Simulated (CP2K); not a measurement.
# C3H6AlB (SMILES CBC#[C][AlH2]): GFN1-xTB

Aim: the vertical singlet–triplet gap of C3H6AlB at GFN1-xTB, from 2 runs. 

Program for the calculation: CP2K 2026.2.

1 further run of the same task is left out (set aside as unsound or not needed).

### 1 The molecule

C3H6AlB: 11 atoms, total charge 0, spin state singlet. As SMILES, `CBC#[C][AlH2]`. Geometry: a GFN2-xTB relaxation, a rough one for these elements and not checked as a minimum.

Bond lengths: C1–B2 1.574 Å, B2–C3 1.505 Å, C3–C4 1.228 Å, C4–Al5 1.941 Å, C1–H6 1.086 Å, C1–H7 1.090 Å, C1–H8 1.090 Å, B2–H9 1.173 Å, Al5–H10 1.552 Å, Al5–H11 1.551 Å. Some angles: C1–B2–C3 119.0°, B2–C3–C4 179.6°, C3–C4–Al5 177.9°, C1–B2–H9 122.1°, C3–B2–H9 119.0°, B2–C1–H6 114.1°, B2–C1–H7 110.8°, B2–C1–H8 110.1°, C4–Al5–H10 123.0°, C4–Al5–H11 122.3°.

### 2 Energy and forces at GFN1-xTB

molecule.xyz reads:

```xyz
11

C     -1.470050    -0.519710     1.774080
B     -0.070200     0.153290     1.517620
C      0.464390     0.210690     0.111520
C      0.896790     0.266270    -1.036810
Al     1.529590     0.403890    -2.866850
H     -1.768660    -0.540060     2.818510
H     -1.482540    -1.543080     1.399570
H     -2.246160     0.003120     1.214670
H      0.563620     0.621790     2.385930
H      2.824950     1.163250    -3.258280
H      0.758280    -0.219440    -4.059940
```

qs.inp reads:

```
&GLOBAL
  PROJECT qs
  RUN_TYPE ENERGY_FORCE
  PRINT_LEVEL MEDIUM
&END GLOBAL
&FORCE_EVAL
  METHOD QS
  &DFT
    CHARGE 0
    MULTIPLICITY 1
    &QS
      METHOD XTB
      EPS_DEFAULT 1.0E-10
      &XTB
        GFN_TYPE 1
        CHECK_ATOMIC_CHARGES F
      &END XTB
    &END QS
    &POISSON
      PERIODIC NONE
      POISSON_SOLVER ANALYTIC
    &END POISSON
    &SCF
      SCF_GUESS ATOMIC
      EPS_SCF 1.0E-07
      MAX_SCF 40
      &OT ON
        MINIMIZER DIIS
        PRECONDITIONER FULL_SINGLE_INVERSE
      &END OT
      &OUTER_SCF
        EPS_SCF 1.0E-07
        MAX_SCF 10
      &END OUTER_SCF
    &END SCF
    &PRINT
      &MOMENTS
        PERIODIC F
        REFERENCE COM
        MAX_MOMENT 1
      &END MOMENTS
      &MO_CUBES
        NLUMO 5
        NHOMO -1
        WRITE_CUBE F
      &END MO_CUBES
      &HIRSHFELD OFF
      &END HIRSHFELD
    &END PRINT
  &END DFT
  &SUBSYS
    &CELL
      ABC [angstrom] 15.1 12.7 16.9
      PERIODIC NONE
    &END CELL
    &TOPOLOGY
      COORD_FILE_NAME molecule.xyz
      COORD_FILE_FORMAT XYZ
      &CENTER_COORDINATES
      &END CENTER_COORDINATES
    &END TOPOLOGY
  &END SUBSYS
  &PRINT
    &FORCES ON
    &END FORCES
  &END PRINT
&END FORCE_EVAL
```

On the command line:

```console
OMP_NUM_THREADS=1 cp2k.psmp qs.inp > qs.out
```

The program printed (excerpt; [...] marks lines left out):

```text
CP2K| version string:                                       CP2K version 2026.2
[...]
 GLOBAL| Method name                                                        CP2K
[...]
 GLOBAL| Run type                                                   ENERGY_FORCE
[...]
                             - Atoms:                                         11
[...]
                             - Spherical basis functions:                     37
[...]
 Number of electrons:                                                         24
[...]
     1 OT DIIS     0.80E-01    0.0     0.02760524       -12.1695488175 -1.22E+01
[...]
    12 OT DIIS     0.80E-01    0.0     0.00000008       -12.1847539660 -2.75E-12
  *** SCF run converged in    12 steps ***
[...]
 TB_DIPOLE| Moment [Debye]         -0.33446207      -0.15767513       0.12978506
 TB_DIPOLE| Derivative [a.u.]       0.00000000       0.00000000       0.00000000
[...]
 ENERGY| Total FORCE_EVAL ( QS ) energy [hartree]            -12.184753965963276
 FORCES| Atomic forces [hartree/bohr]
 FORCES|   Atom     x               y               z               |f|
 FORCES|      1  1.60620032E-03  9.79411497E-04  1.81958662E-04   1.89003579E-03
 FORCES|      2 -8.04712350E-03 -4.91070303E-03 -4.43175941E-03   1.04168946E-02
 FORCES|      3  3.77934189E-03  8.87230568E-04 -7.21443261E-03   8.19259672E-03
 FORCES|      4 -3.88360898E-04  3.18257728E-04 -2.19507175E-04   5.47992306E-04
 FORCES|      5  1.44181733E-03  4.93185816E-04 -4.79390389E-03   5.03026679E-03
 FORCES|      6  5.97357738E-04  4.79126567E-04  1.77721883E-03   1.93517578E-03
 FORCES|      7  1.29262958E-03 -1.59539737E-03 -6.37549999E-04   2.15003581E-03
 FORCES|      8 -5.10238789E-04  1.76032439E-03 -9.74287906E-04   2.07564990E-03
 FORCES|      9  3.56593612E-03  2.70074467E-03  6.17605454E-03   7.62584893E-03
 FORCES|     10 -1.71041731E-03 -5.45180337E-04  5.11297354E-03   5.41897106E-03
 FORCES|     11 -1.62714248E-03 -5.67000506E-04  5.02323542E-03   5.31055330E-03
 FORCES| Sum    -7.22078647E-17  5.12827628E-17 -2.45463372E-16
 FORCES| Total atomic force                                       2.60952418E-16
[...]
```

Wall time 0.44 s (1 thread of Arm Neoverse V1, shared host).

### 3 The triplet at the same level

molecule.xyz is that of step 2.

run.inp reads:

```
&force_eval
 method Quickstep
 &dft
  multiplicity 3
  uks T
  &qs
   method XTB
   eps_default 1.0E-10
   &xtb
    gfn_type 1
    check_atomic_charges F
   &end
  &end
  &poisson
   periodic NONE
   poisson_solver ANALYTIC
  &end
  &scf
   scf_guess ATOMIC
   eps_scf 1.0E-07
   max_scf 80
   &diagonalization
    algorithm STANDARD
   &end
   &mixing
    method BROYDEN_MIXING
    alpha 0.3
    nbuffer 8
   &end
  &end
  &print
   &moments
    periodic F
    reference COM
    max_moment 1
   &end
   &mo ON
    energies T
    occupation_numbers T
    ndigits 6
    &each
     qs_scf 0
    &end
    add_last NUMERIC
   &end
   &hirshfeld OFF
   &end
  &end
 &end
 &subsys
  &cell
   abc 15.1 12.7 16.9
   periodic NONE
  &end
  &topology
   coord_file_name molecule.xyz
   coord_file_format XYZ
   &center_coordinates
   &end
  &end
 &end
 ! extra output
 &print
  &forces ON
  &end
 &end
&end

&global
 project_name run
 run_type ENERGY_FORCE
 print_level MEDIUM
&end
```

On the command line:

```console
OMP_NUM_THREADS=1 cp2k.psmp -i run.inp > run.out 2>&1
```

The program printed (excerpt; [...] marks lines left out):

```text
CP2K| version string:                                       CP2K version 2026.2
[...]
 GLOBAL| Method name                                                        CP2K
[...]
 GLOBAL| Run type                                                   ENERGY_FORCE
[...]
                             - Atoms:                                         11
[...]
                             - Spherical basis functions:                     37
[...]
 Number of electrons:                                                         13
[...]
     1 NoMix/Diag. 0.30E+00    0.0     0.17975778       -12.0370037541 -1.20E+01
[...]
    52 Broy./Diag. 0.30E+00    0.0     0.00000007       -12.0503992697 -3.73E-08
  *** SCF run converged in    52 steps ***
[...]
 TB_DIPOLE| Moment [Debye]          0.07193448      -0.00405212      -0.37623624
 TB_DIPOLE| Derivative [a.u.]       0.00000000       0.00000000       0.00000000
[...]
 ENERGY| Total FORCE_EVAL ( QS ) energy [hartree]            -12.050399272336172
 FORCES| Atomic forces [hartree/bohr]
 FORCES|   Atom     x               y               z               |f|
 FORCES|      1 -1.38806746E-02 -5.51528832E-03  6.03353682E-03   1.61088516E-02
 FORCES|      2  1.74767265E-02 -5.98545387E-04 -5.80466649E-02   6.06235064E-02
 FORCES|      3 -4.24635707E-02 -2.31543323E-03  1.28226607E-01   1.35094703E-01
 FORCES|      4  3.86552237E-02  5.38658763E-03 -1.02063527E-01   1.09271246E-01
 FORCES|      5 -3.59435262E-03 -3.83275321E-04  5.44237767E-03   6.53343290E-03
 FORCES|      6  1.07538128E-03  6.38998893E-04  2.00946831E-03   2.36700811E-03
 FORCES|      7  3.29740558E-03 -2.57238943E-03  5.55644307E-04   4.21886377E-03
 FORCES|      8 -4.86780904E-04  3.84655651E-03 -2.12350245E-04   3.88304588E-03
 FORCES|      9  2.74993578E-03  2.74356644E-03  7.82401176E-03   8.73524262E-03
 FORCES|     10 -2.12716266E-03 -1.19471712E-03  5.30875015E-03   5.84251642E-03
 FORCES|     11 -7.02131304E-04 -3.60606757E-05  4.92214607E-03   4.97210325E-03
 FORCES| Sum     2.40150781E-16  3.67829140E-16  3.47812057E-16
 FORCES| Total atomic force                                       5.60306970E-16
[...]
```

Wall time 0.44 s (1 thread of Arm Neoverse V1, shared host).

### 4 Results

Level: GFN1-xTB.

| quantity | value |
| --- | --- |
| singlet: total energy | -12.18475 Eh |
| singlet: dipole moment (from atomic charges alone) | 0.39 D |
| singlet: HOMO energy | -11.70 eV |
| singlet: dispersion energy | -8.16 kJ/mol |
| singlet: largest force on an atom | 0.536 eV/Å |
| triplet: total energy | -12.05040 Eh |
| triplet: dipole moment (from atomic charges alone) | 0.38 D |
| triplet: HOMO energy (highest over α and β) | -7.88 eV |
| triplet: dispersion energy | -8.16 kJ/mol |
| triplet: largest force on an atom | 6.947 eV/Å |
| vertical energy of the triplet above the singlet | 3.656 eV |

The method runs without spin polarisation, so open shells lack the exchange term that lowers high spin: such gaps come out too high and can have the wrong sign. The largest force (singlet) is 0.54 eV/Å: the shape isn't a stationary point for this species at this level. At this shape the triplet lies 3.66 eV (353 kJ/mol) above the singlet. The dipole (singlet) comes from point charges on the atoms alone, without atomic dipoles, so it is partial. The dipole (triplet) comes from point charges on the atoms alone, without atomic dipoles, so it is partial.
